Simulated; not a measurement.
A first try at a rigid scan of one bond length of AlBBrH5Si, SMILES [SiH3][AlH][BH]Br, using the program, Python API.

Run as a notebook:

**Cell 1**
```python
import dft as az
import matplotlib.pyplot as plt
import numpy as np
```

**Cell 2**
```python
geometry = (
    az.Crystal.molecule()
    .atom("Xx", (-0.4539, 0.5971, -1.5056))
    .atom("Al", (-0.1184, -0.9849, 0.1489))
    .atom("B", (0.6742, -0.4156, 1.9431))
    .atom("Br", (1.2433, 1.5109, 2.281))
    .atom("H", (-1.0864, -0.008, -2.7206))
    .atom("H", (-1.4288, 1.6752, -0.9998))
    .atom("H", (0.7988, 1.2817, -1.8763))
    .atom("H", (-0.4478, -2.4945, -0.1255))
    .atom("H", (0.9075, -1.2081, 2.8377))
)

symbols = [site.symbol for site in geometry.cartesian_sites]
start = np.array([site.position_ang for site in geometry.cartesian_sites])
axis = (start[7] - start[1]) / np.linalg.norm(start[7] - start[1])
moving = [7]
lengths, energies = [1.33, 1.44, 1.57, 1.73, 1.96, 2.35, 2.82, 3.45], []
for length in lengths:
    xyz = start.copy()
    xyz[moving] += (length - np.linalg.norm(start[7] - start[1])) * axis
    point = az.Crystal.molecule()
    for symbol, xyz in zip(symbols, xyz):
        point = point.atom(symbol, xyz.tolist())
    model = (
        point.calculation()
        .basis(gaussian="def2-SVP")
        .correlation("mp2")
    )
    data = model.run().report
    energies.append(data["free_energy_ev"])
    print(f"r = {length:6.3f} A  E = {energies[-1]:.5f} eV  <S^2> = {abs(data['mean_field']['state']['spin_squared']):.3f}")
```
Output:
```text
Traceback (most recent call last):
  File "<cell 2>", line 3, in <module>
    .atom("Xx", (-0.4539, 0.5971, -1.5056))
     ~~~~^^^^^^^^^^^^^^^^^^^^^^^^^^^^^^^^^^
  ...
dft.errors.InputError: .atom('Xx', …): `Xx` is not an element symbol (H … Og, case-exact)
```

What is wrong, and how is it mended?

The fault: the element symbol isn't valid. Mended:

```diff
--- before
+++ after
@@
     az.Crystal.molecule()
-    .atom("Xx", (-0.4539, 0.5971, -1.5056))
+    .atom("Si", (-0.4539, 0.5971, -1.5056))
     .atom("Al", (-0.1184, -0.9849, 0.1489))
```

The cells in order, each with its output:

(earlier cells as before)

**Cell 2**
```python
geometry = (
    az.Crystal.molecule()
    .atom("Si", (-0.4539, 0.5971, -1.5056))
    .atom("Al", (-0.1184, -0.9849, 0.1489))
    .atom("B", (0.6742, -0.4156, 1.9431))
    .atom("Br", (1.2433, 1.5109, 2.281))
    .atom("H", (-1.0864, -0.008, -2.7206))
    .atom("H", (-1.4288, 1.6752, -0.9998))
    .atom("H", (0.7988, 1.2817, -1.8763))
    .atom("H", (-0.4478, -2.4945, -0.1255))
    .atom("H", (0.9075, -1.2081, 2.8377))
)

symbols = [site.symbol for site in geometry.cartesian_sites]
start = np.array([site.position_ang for site in geometry.cartesian_sites])
axis = (start[7] - start[1]) / np.linalg.norm(start[7] - start[1])
moving = [7]
lengths, energies = [1.33, 1.44, 1.57, 1.73, 1.96, 2.35, 2.82, 3.45], []
for length in lengths:
    xyz = start.copy()
    xyz[moving] += (length - np.linalg.norm(start[7] - start[1])) * axis
    point = az.Crystal.molecule()
    for symbol, xyz in zip(symbols, xyz):
        point = point.atom(symbol, xyz.tolist())
    model = (
        point.calculation()
        .basis(gaussian="def2-SVP")
        .correlation("mp2")
    )
    data = model.run().report
    energies.append(data["free_energy_ev"])
    print(f"r = {length:6.3f} A  E = {energies[-1]:.5f} eV  <S^2> = {abs(data['mean_field']['state']['spin_squared']):.3f}")
```
Output:
```text
r =  1.330 A  E = -85192.94951 eV  <S^2> = 0.000
r =  1.440 A  E = -85193.42048 eV  <S^2> = 0.000
r =  1.570 A  E = -85193.60056 eV  <S^2> = 0.000
r =  1.730 A  E = -85193.48351 eV  <S^2> = 0.000
r =  1.960 A  E = -85192.98770 eV  <S^2> = 0.000
r =  2.350 A  E = -85191.89055 eV  <S^2> = 0.000
r =  2.820 A  E = -85190.68721 eV  <S^2> = 0.000
r =  3.450 A  E = -85189.52941 eV  <S^2> = 0.000
```

**Cell 3**
```python
print("energy above the lowest point (eV):", [round(e - min(energies), 3) for e in energies])
plt.figure(figsize=(4.5, 3))
plt.plot(lengths, np.array(energies) - min(energies), "o-")
plt.xlabel("bond length (A)")
plt.ylabel("E - E(min) (eV)")
plt.tight_layout()
plt.savefig("scan.png", dpi=100)
```
Output:
```text
energy above the lowest point (eV): [0.651, 0.18, 0.0, 0.117, 0.613, 1.71, 2.913, 4.071]
```

Total energies depend on the basis set; only differences at equal settings carry meaning. The rest of the molecule is held rigid at a force-field or estimated start geometry, and the basis set is modest; single-reference methods fail as a bond breaks. The orbitals are restricted, so S² is zero by construction. Toward dissociation an unrestricted state can lie under the restricted one, by tenths of an eV for polar bonds under a functional and by 1 to 2 eV or more for others. S² is that of the Hartree-Fock reference. The whole script took 22 s on 1 thread of Arm Neoverse V2 (shared host), peak memory 0.39 GiB.

(Lines on the test bed's own set-up are left out of the output.)
